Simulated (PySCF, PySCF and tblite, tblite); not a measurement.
**C₆H₅ClN₂: a path driven as rotation about a bond, and NMR exchange**

Aim: the barrier and rate of rotation about a bond in C₆H₅ClN₂ (`N#CC(C#N)C1(Cl)CC1`), and what it does to NMR lines.

Computed with tblite 0.8.0 (tight binding) and PySCF 2.14.0 (DFT, with response routines of our own); each step states its level. Atoms count from 0 throughout.

### Step 1. The starting structure

14 atoms, charge 0, multiplicity 1; geometry from: force field or distance geometry start.

Bonds of the start (Å): C1–C2 1.46, C2–C3 1.48, C2–C5 1.53, C2–H9 1.09, C3–N4 1.14, C5–C7 1.52, C5–C8 1.52, C5–Cl6 1.81, C7–C8 1.51, C7–H10 1.09, C7–H11 1.08, C8–H12 1.09, C8–H13 1.09, N0–C1 1.17.

### Step 2. GFN2-xTB relaxation, start minimum

The job: settings as JSON, then the geometry in Å.

```
{"job": {"xc": "GFN2-xTB", "basis": "xTB", "kind": "relax"}, "charge": 0, "multiplicity": 1}
N      2.951500    -1.128900    -0.404700
C      2.102800    -0.416900    -0.019800
C      1.073200     0.475200     0.494000
C      0.854900     1.646300    -0.384900
N      0.685800     2.569400    -1.040800
C     -0.209600    -0.366700     0.519700
Cl    -0.248700    -1.528600     1.902200
C     -1.584300     0.160300     0.148900
C     -0.897800    -0.845500    -0.743100
H      1.302800     0.820800     1.507100
H     -2.454100    -0.190900     0.709600
H     -1.729300     1.158100    -0.235300
H     -1.299700    -1.853200    -0.760300
H     -0.548300    -0.499800    -1.714900
```

Run with:

```
> OMP_NUM_THREADS=1 python ens_run.py task.json out
```

This one command runs the whole study; its stages follow in the order run.

Log:

```text
step      E/eV     max force
  0    -698.66410    3.826
  1    -698.33198   13.509
  2    -698.78216    0.963
  3    -698.80387    0.476
  4    -698.83138    0.550
  5    -698.83047    1.283
  6    -698.83795    0.144
  7    -698.84046    0.199
  8    -698.84398    0.311
  9    -698.84601    0.187
 10    -698.84810    0.104
 11    -698.84977    0.132
 12    -698.85122    0.149
 13    -698.85232    0.092
 14    -698.85321    0.070
 15    -698.85395    0.077
 16    -698.85466    0.088
 17    -698.85538    0.074
 18    -698.85600    0.056
 19    -698.85646    0.059
 20    -698.85678    0.053
 21    -698.85707    0.044
 22    -698.85737    0.048
 23    -698.85764    0.041
 24    -698.85785    0.037
 25    -698.85803    0.036
 26    -698.85822    0.045
 27    -698.85842    0.050
 28    -698.85860    0.037
 29    -698.85873    0.031
 30    -698.85886    0.029
 31    -698.85898    0.031
 32    -698.85909    0.029
 33    -698.85917    0.022
 34    -698.85923    0.019
 35    -698.85931    0.027
 36    -698.85943    0.042
 37    -698.85956    0.044
 38    -698.85966    0.033
 39    -698.85974    0.025
 40    -698.85983    0.028
 41    -698.85994    0.037
 42    -698.86008    0.040
 43    -698.86021    0.035
 44    -698.86035    0.029
 45    -698.86052    0.035
 46    -698.86074    0.043
 47    -698.86096    0.039
 48    -698.86115    0.032
 49    -698.86133    0.036
 50    -698.86154    0.042
 51    -698.86179    0.043
 52    -698.86199    0.036
 53    -698.86213    0.030
 54    -698.86225    0.033
 55    -698.86241    0.039
 56    -698.86262    0.048
 57    -698.86282    0.048
 58    -698.86296    0.031
 59    -698.86308    0.037
 60    -698.86320    0.032
 61    -698.86331    0.036
 62    -698.86342    0.031
 63    -698.86351    0.026
 64    -698.86359    0.028
 65    -698.86368    0.036
 66    -698.86375    0.048
 67    -698.86381    0.020
 68    -698.86386    0.063
 69    -698.86391    0.038
 70    -698.86397    0.036
 71    -698.86406    0.029
 72    -698.86409    0.026
 73    -698.86415    0.016
 74    -698.86418    0.016
 75    -698.86421    0.013
 76    -698.86423    0.011
 77    -698.86424    0.007
 78    -698.86425    0.006
 79    -698.86426    0.005
 80    -698.86426    0.003
 81    -698.86426    0.003
```

The energy fell by 0.200 eV, and the atoms moved 0.16 Å (root mean square).

### Step 3. Relaxed scan, rotation

The job: settings as JSON, then the geometry in Å.

```
{"job": {"xc": "GFN2-xTB", "basis": "xTB", "coordinate": [["t", [1, 2, 5, 6], 0.1111111111111111], ["t", [1, 2, 5, 7], 0.1111111111111111], ["t", [1, 2, 5, 8], 0.1111111111111111], ["t", [3, 2, 5, 6], 0.1111111111111111], ["t", [3, 2, 5, 7], 0.1111111111111111], ["t", [3, 2, 5, 8], 0.1111111111111111], ["t", [9, 2, 5, 6], 0.1111111111111111], ["t", [9, 2, 5, 7], 0.1111111111111111], ["t", [9, 2, 5, 8], 0.1111111111111111]], "kind": "drive"}, "charge": 0, "multiplicity": 1}
N      3.049391    -0.989704    -0.220153
C      2.153158    -0.355106     0.087418
C      0.998153     0.445044     0.463111
C      0.873886     1.533473    -0.487284
N      0.777109     2.386462    -1.239196
C     -0.257487    -0.424835     0.494335
Cl    -0.134273    -1.652708     1.768470
C     -1.606337     0.156520     0.211423
C     -0.970067    -0.790796    -0.767676
H      1.178672     0.871897     1.460378
H     -2.437053    -0.201424     0.799239
H     -1.666750     1.204256    -0.044839
H     -1.372350    -1.788319    -0.850033
H     -0.586730    -0.395233    -1.697359
```

Log:

```text
point  coordinate     E/eV
  0      0.000     -698.85261
  1     15.000     -698.82968
  2     30.100     -698.81189
  3     45.300     -698.80927
  4     60.400     -698.82275
  5     75.400     -698.84528
  6     90.300     -698.86245
  7    105.000     -698.85694
```

The highest point is number 3, 1.0 kcal/mol above the first.

### Step 4. Nudged elastic band, leg 1

The job: settings as JSON, then the geometry in Å.

```
{"job": {"xc": "GFN2-xTB", "basis": "xTB", "kind": "neb"}, "charge": 0, "multiplicity": 1}
N      3.049391    -0.989704    -0.220153
C      2.153158    -0.355106     0.087418
C      0.998153     0.445044     0.463111
C      0.873886     1.533473    -0.487284
N      0.777109     2.386462    -1.239196
C     -0.257487    -0.424835     0.494335
Cl    -0.134273    -1.652708     1.768470
C     -1.606337     0.156520     0.211423
C     -0.970067    -0.790796    -0.767676
H      1.178672     0.871897     1.460378
H     -2.437053    -0.201424     0.799239
H     -1.666750     1.204256    -0.044839
H     -1.372350    -1.788319    -0.850033
H     -0.586730    -0.395233    -1.697359
```

Log:

```text
image   E - E0 / eV
  0       0.0000
  1       0.0182
  2       0.0487
  3       0.0609
  4       0.0460
  5       0.0177
  6      -0.0000
```

The highest point is number 3, 1.4 kcal/mol above the first.

### Step 5. Saddle search, leg 1

The job: settings as JSON, then the geometry in Å.

```
{"job": {"xc": "GFN2-xTB", "basis": "xTB", "kind": "saddle"}, "charge": 0, "multiplicity": 1}
N      2.588058    -0.741680    -1.249470
C      1.909649    -0.242931    -0.479549
C      1.038661     0.395770     0.492586
C      0.880719     1.787911     0.114072
N      0.741653     2.876232    -0.198633
C     -0.315382    -0.319544     0.598697
Cl    -0.613378    -0.911051     2.244743
C     -1.519999     0.130942    -0.172020
C     -0.821257    -1.141976    -0.546474
H      1.546761     0.360086     1.465557
H     -2.475350     0.051764     0.324862
H     -1.437544     0.992485    -0.817879
H     -1.300569    -2.083326    -0.331145
H     -0.222024    -1.154684    -1.445348
```

Log:

```text
step      E/eV     max force
  0    -698.80332   0.0584
  1    -698.80893   0.0171
  2    -698.80895   0.0014
lowest wavenumbers (cm-1): -30.1 113.6 136.8 152.1 272.9 274.0
```

Point group Cs; 1 imaginary mode, 30i cm⁻¹, carried by Cl6, N0, N4, C8. Steps downhill from it reached both ends.

### Step 6. Shieldings, start: revPBE/pcSseg-1

The job: settings as JSON, then the geometry in Å.

```
{"job": {"kind": "nmr", "xc": "revPBE", "basis": "pcSseg-1", "pop": false}, "charge": 0, "multiplicity": 1}
N      3.049391    -0.989704    -0.220153
C      2.153158    -0.355106     0.087418
C      0.998153     0.445044     0.463111
C      0.873886     1.533473    -0.487284
N      0.777109     2.386462    -1.239196
C     -0.257487    -0.424835     0.494335
Cl    -0.134273    -1.652708     1.768470
C     -1.606337     0.156520     0.211423
C     -0.970067    -0.790796    -0.767676
H      1.178672     0.871897     1.460378
H     -2.437053    -0.201424     0.799239
H     -1.666750     1.204256    -0.044839
H     -1.372350    -1.788319    -0.850033
H     -0.586730    -0.395233    -1.697359
```

Log:

```text
coarse grid: 13368 points
cycle   1  E = -800.8684375506  dE =  1.285e+00  |g| = 6.996e-01  |ddm| = 3.781e+00
cycle   2  E = -799.9952569253  dE =  8.732e-01  |g| = 2.070e+00  |ddm| = 2.646e+00
cycle   3  E = -800.9600849277  dE = -9.648e-01  |g| = 3.236e-01  |ddm| = 2.046e+00
cycle   4  E = -800.9837548560  dE = -2.367e-02  |g| = 7.979e-02  |ddm| = 2.893e-01
cycle   5  E = -800.9850414596  dE = -1.287e-03  |g| = 2.932e-02  |ddm| = 1.043e-01
cycle   6  E = -800.9852284299  dE = -1.870e-04  |g| = 1.031e-02  |ddm| = 3.763e-02
cycle   7  E = -800.9852452195  dE = -1.679e-05  |g| = 5.543e-03  |ddm| = 1.070e-02
cycle   8  E = -800.9852513488  dE = -6.129e-06  |g| = 1.560e-03  |ddm| = 4.710e-03
final grid: 127840 points
cycle   9  E = -801.0422432782  dE = -7.816e-05  |g| = 1.306e-02  |ddm| = 6.146e-02
cycle  10  E = -801.0421641499  dE =  7.913e-05  |g| = 2.225e-02  |ddm| = 3.230e-02
cycle  11  E = -801.0422732270  dE = -1.091e-04  |g| = 6.822e-03  |ddm| = 2.268e-02
cycle  12  E = -801.0422818465  dE = -8.619e-06  |g| = 2.588e-03  |ddm| = 5.718e-03
cycle  13  E = -801.0422832329  dE = -1.386e-06  |g| = 6.350e-04  |ddm| = 2.649e-03
cycle  14  E = -801.0422832952  dE = -6.230e-08  |g| = 3.475e-04  |ddm| = 6.267e-04
cycle  15  E = -801.0422833212  dE = -2.602e-08  |g| = 7.489e-05  |ddm| = 2.782e-04
cycle  16  E = -801.0422833224  dE = -1.193e-09  |g| = 1.852e-05  |ddm| = 7.918e-05
cycle  17  E = -801.0422833225  dE = -8.322e-11  |g| = 5.930e-06  |ddm| = 2.685e-05
converged SCF energy = -801.0422833225

GIAO shielding tensors (ppm)
atom      isotropic    diamagn.    paramagn.     s11        s22        s33       span
  0 N      -37.154     339.201    -376.355   -205.501   -200.151    294.189    499.689
  1 C       71.752     258.989    -187.237    -40.709    -33.538    289.503    330.212
  2 C      150.239     244.559     -94.320    129.652    150.862    170.203     40.551
  3 C       72.246     260.639    -188.393    -39.463    -34.095    290.296    329.759
  4 N      -35.772     339.981    -375.753   -210.401   -193.945    297.030    507.431
  5 C      130.435     247.845    -117.410    100.827    103.505    186.972     86.145
  6 Cl     711.566    1146.744    -435.177    451.014    622.967   1060.718    609.704
  7 C      163.856     251.599     -87.743    127.441    170.731    193.397     65.956
  8 C      165.710     250.911     -85.202    129.844    171.088    196.197     66.353
  9 H       27.747      26.280       1.467     24.976     26.219     32.045      7.069
 10 H       30.494      30.416       0.078     24.808     27.904     38.771     13.963
 11 H       30.246      31.647      -1.401     24.046     28.798     37.895     13.849
 12 H       30.444      30.564      -0.119     25.079     27.814     38.440     13.361
 13 H       30.241      31.734      -1.493     24.559     28.267     37.896     13.336
```

It took 43 s on 1 thread of Intel Xeon at 2.80GHz, shared host; peak memory 0.66 GiB.

Key values: HOMO -7.32 eV, LUMO -1.75 eV; dipole 3.62 D.

### Step 7. Shieldings, saddle of leg 1: revPBE/pcSseg-1

The job: settings as JSON, then the geometry in Å.

```
{"job": {"kind": "nmr", "xc": "revPBE", "basis": "pcSseg-1", "pop": false}, "charge": 0, "multiplicity": 1}
N      2.601724    -0.728304    -1.241565
C      1.919203    -0.231425    -0.473918
C      1.037567     0.399425     0.492179
C      0.863742     1.790234     0.112696
N      0.718229     2.879390    -0.194822
C     -0.307773    -0.332273     0.593276
Cl    -0.591467    -0.953309     2.230810
C     -1.506217     0.136946    -0.174223
C     -0.833487    -1.151128    -0.546300
H      1.539073     0.377767     1.469032
H     -2.465001     0.090097     0.318756
H     -1.392182     0.992829    -0.823534
H     -1.332954    -2.077410    -0.307496
H     -0.250457    -1.192839    -1.454890
```

Log:

```text
coarse grid: 13368 points
cycle   1  E = -800.8637914550  dE =  1.283e+00  |g| = 7.022e-01  |ddm| = 3.744e+00
cycle   2  E = -799.9795655046  dE =  8.842e-01  |g| = 2.080e+00  |ddm| = 2.644e+00
cycle   3  E = -800.9561560941  dE = -9.766e-01  |g| = 3.235e-01  |ddm| = 2.051e+00
cycle   4  E = -800.9796868663  dE = -2.353e-02  |g| = 8.229e-02  |ddm| = 2.897e-01
cycle   5  E = -800.9810738620  dE = -1.387e-03  |g| = 2.878e-02  |ddm| = 1.051e-01
cycle   6  E = -800.9812691642  dE = -1.953e-04  |g| = 6.652e-03  |ddm| = 3.733e-02
cycle   7  E = -800.9812774681  dE = -8.304e-06  |g| = 2.985e-03  |ddm| = 9.495e-03
final grid: 127840 points
cycle   8  E = -801.0383426671  dE = -5.634e-05  |g| = 1.457e-02  |ddm| = 5.569e-02
cycle   9  E = -801.0382250439  dE =  1.176e-04  |g| = 2.629e-02  |ddm| = 3.875e-02
cycle  10  E = -801.0383867364  dE = -1.617e-04  |g| = 5.849e-03  |ddm| = 2.664e-02
cycle  11  E = -801.0383921290  dE = -5.393e-06  |g| = 3.108e-03  |ddm| = 5.440e-03
cycle  12  E = -801.0383941527  dE = -2.024e-06  |g| = 4.826e-04  |ddm| = 2.658e-03
cycle  13  E = -801.0383941950  dE = -4.232e-08  |g| = 2.216e-04  |ddm| = 4.795e-04
cycle  14  E = -801.0383942046  dE = -9.607e-09  |g| = 9.016e-05  |ddm| = 2.080e-04
cycle  15  E = -801.0383942063  dE = -1.730e-09  |g| = 1.666e-05  |ddm| = 7.745e-05
cycle  16  E = -801.0383942064  dE = -6.798e-11  |g| = 4.855e-06  |ddm| = 2.215e-05
converged SCF energy = -801.0383942064

GIAO shielding tensors (ppm)
atom      isotropic    diamagn.    paramagn.     s11        s22        s33       span
  0 N      -39.624     339.306    -378.930   -203.548   -192.628    277.305    480.853
  1 C       71.850     259.466    -187.616    -42.727    -32.384    290.660    333.387
  2 C      148.628     244.501     -95.873    130.003    141.564    174.317     44.314
  3 C       71.848     259.462    -187.614    -42.731    -32.385    290.658    333.389
  4 N      -39.611     339.307    -378.918   -203.544   -192.636    277.347    480.891
  5 C      132.426     246.439    -114.013    101.099    105.523    190.656     89.557
  6 Cl     664.061    1146.711    -482.650    281.087    642.638   1068.459    787.372
  7 C      158.534     250.705     -92.171    116.310    171.192    188.102     71.792
  8 C      158.514     250.709     -92.194    116.274    171.184    188.085     71.811
  9 H       27.545      26.748       0.797     23.641     27.710     31.283      7.642
 10 H       30.286      30.480      -0.195     25.018     27.666     38.173     13.155
 11 H       30.040      31.723      -1.683     24.972     27.991     37.158     12.186
 12 H       30.285      30.480      -0.195     25.018     27.666     38.172     13.155
 13 H       30.038      31.725      -1.687     24.968     27.992     37.155     12.187
```

Run time: 40 s. Hardware: 1 thread of Intel Xeon at 2.80GHz, shared host; peak memory 0.71 GiB.

This run: HOMO -7.30 eV, LUMO -1.80 eV; dipole 2.92 D.

### Step 8. Barriers, rates and exchange

The job: settings as JSON, then the geometry in Å.

```
{"job": {"smiles": "N#CC(C#N)C1(Cl)CC1", "charge": 0, "mult": 1, "motion": "rotation", "what": "crowded single bond", "atoms": [2, 5], "drives": [{"terms": [["t", [1, 2, 5, 6], 0.1111111111111111], ["t", [1, 2, 5, 7], 0.1111111111111111], ["t", [1, 2, 5, 8], 0.1111111111111111], ["t", [3, 2, 5, 6], 0.1111111111111111], ["t", [3, 2, 5, 7], 0.1111111111111111], ["t", [3, 2, 5, 8], 0.1111111111111111], ["t", [9, 2, 5, 6], 0.1111111111111111], ["t", [9, 2, 5, 7], 0.1111111111111111], ["t", [9, 2, 5, 8], 0.1111111111111111]], "by": 120, "n": 8}], "study": "path", "level": {"kind": "nmr", "xc": "revPBE", "basis": "pcSseg-1"}, "fields": [200, 800, 900], "first": 3, "seed": 664, "kind": "path"}, "charge": 0, "multiplicity": 1}
N      3.049391    -0.989704    -0.220153
C      2.153158    -0.355106     0.087418
C      0.998153     0.445044     0.463111
C      0.873886     1.533473    -0.487284
N      0.777109     2.386462    -1.239196
C     -0.257487    -0.424835     0.494335
Cl    -0.134273    -1.652708     1.768470
C     -1.606337     0.156520     0.211423
C     -0.970067    -0.790796    -0.767676
H      1.178672     0.871897     1.460378
H     -2.437053    -0.201424     0.799239
H     -1.666750     1.204256    -0.044839
H     -1.372350    -1.788319    -0.850033
H     -0.586730    -0.395233    -1.697359
```

Log:

```text
stationary points (kcal/mol above the start)
  n  kind          group   xTB      DFT    lowest mode
  0  minimum      C1       0.00     0.00      37.5
  1  saddle       Cs       1.27     2.66     -30.1
  2  minimum      C1      -0.00     0.00      37.9

GFN2-xTB energies: T/K, barrier G, reaction G (kcal/mol), k forward, k back (1/s)
 150.00     1.52     0.00   1.91e+10   1.92e+10
 200.00     1.64     0.00   6.66e+10    6.7e+10
 250.00     1.78     0.00   1.45e+11   1.46e+11
 298.15     1.92     0.00   2.43e+11   2.44e+11
 350.00     2.08     0.00   3.66e+11   3.68e+11
 400.00     2.24     0.00   4.97e+11      5e+11
 500.00     2.58     0.01   7.78e+11   7.82e+11

revPBE/pcSseg-1 + D3(BJ) energies: T/K, barrier G, reaction G (kcal/mol), k forward, k back (1/s)
 150.00     2.91     0.00   1.83e+08   1.84e+08
 200.00     3.03     0.00   2.04e+09   2.05e+09
 250.00     3.17     0.00   8.89e+09   8.95e+09
 298.15     3.31     0.00   2.34e+10   2.36e+10
 350.00     3.47     0.00   4.99e+10   5.03e+10
 400.00     3.63     0.00    8.7e+10   8.75e+10
 500.00     3.96     0.01   1.93e+11   1.94e+11
```

Barriers by level (kcal/mol; entropies in cal/(mol K)). Zero-point and thermal terms come from xTB in every row. ΔG‡ leaves symmetry out; the rate counts one path; effective ΔG‡, where given, is the barrier that would give that rate by Eyring's equation alone:

| level | ΔE‡ | with zero-point | ΔH‡ | ΔS‡ | ΔG‡ (298 K) | ΔE of reaction | k at 298 K (1/s) | effective ΔG‡ |
| --- | --- | --- | --- | --- | --- | --- | --- | --- |
| GFN2-xTB | 1.28 | 1.28 | 0.70 | -4.1 | 1.92 | 0.00 | 2.4e+11 | 1.92 |
| revPBE/pcSseg-1 + D3(BJ) | 2.66 | 2.67 | 2.08 | -4.1 | 3.31 | 0.00 | 2.3e+10 | 3.31 |

Sites that the driver pairs across this motion, and where their lines would merge (no couplings; faster rotations or exchange between molecules can average them sooner):

```
nucleus  sites: shielding (ppm)  proton frequency (MHz)  spread (Hz)  coalescence (K)  lines at 298 K
    ¹³C    C7: 163.9; C8: 165.7                     200           93               61               1
    ¹³C    C7: 163.9; C8: 165.7                     800          373               65               1
    ¹³C    C7: 163.9; C8: 165.7                     900          420               65               1
    ¹⁵N    N0: -37.2; N4: -35.8                     200           28               58               1
    ¹⁵N    N0: -37.2; N4: -35.8                     800          112               62               1
    ¹⁵N    N0: -37.2; N4: -35.8                     900          126               62               1
    ¹³C      C1: 71.8; C3: 72.2                     200           25               58               1
    ¹³C      C1: 71.8; C3: 72.2                     800           99               61               1
    ¹³C      C1: 71.8; C3: 72.2                     900          112               62               1
     ¹H  H10: 30.49; H12: 30.44                     200           10               55               1
     ¹H  H10: 30.49; H12: 30.44                     800           40               59               1
     ¹H  H10: 30.49; H12: 30.44                     900           45               59               1
```

### Step 9. Outcome

| quantity | value |
| --- | --- |
| barrier (revPBE/pcSseg-1 + D3(BJ)) | ΔE‡ 2.7, ΔG‡(298 K) 3.3 kcal/mol |
| barrier (GFN2-xTB) | ΔE‡ 1.3 kcal/mol |
| rate at 298 K | 2.3e+10 s⁻¹ |
| end of the path | the start, renumbered or mirrored |
| coalescence of ¹³C C7 | 65 K at 900 MHz |

The barrier is 2.7 kcal/mol at the DFT level (xTB: 1.3); with thermal terms and the count of paths the DFT value gives a rate of 2.3e+10 s⁻¹ at 298 K. An error of 1.4 kcal/mol changes that rate tenfold. The ¹³C lines of C7 and its partners, 420 Hz apart at 900 MHz, merge at 65 K, so by this path alone the exchange at 298 K is fast for them; other paths were not followed.
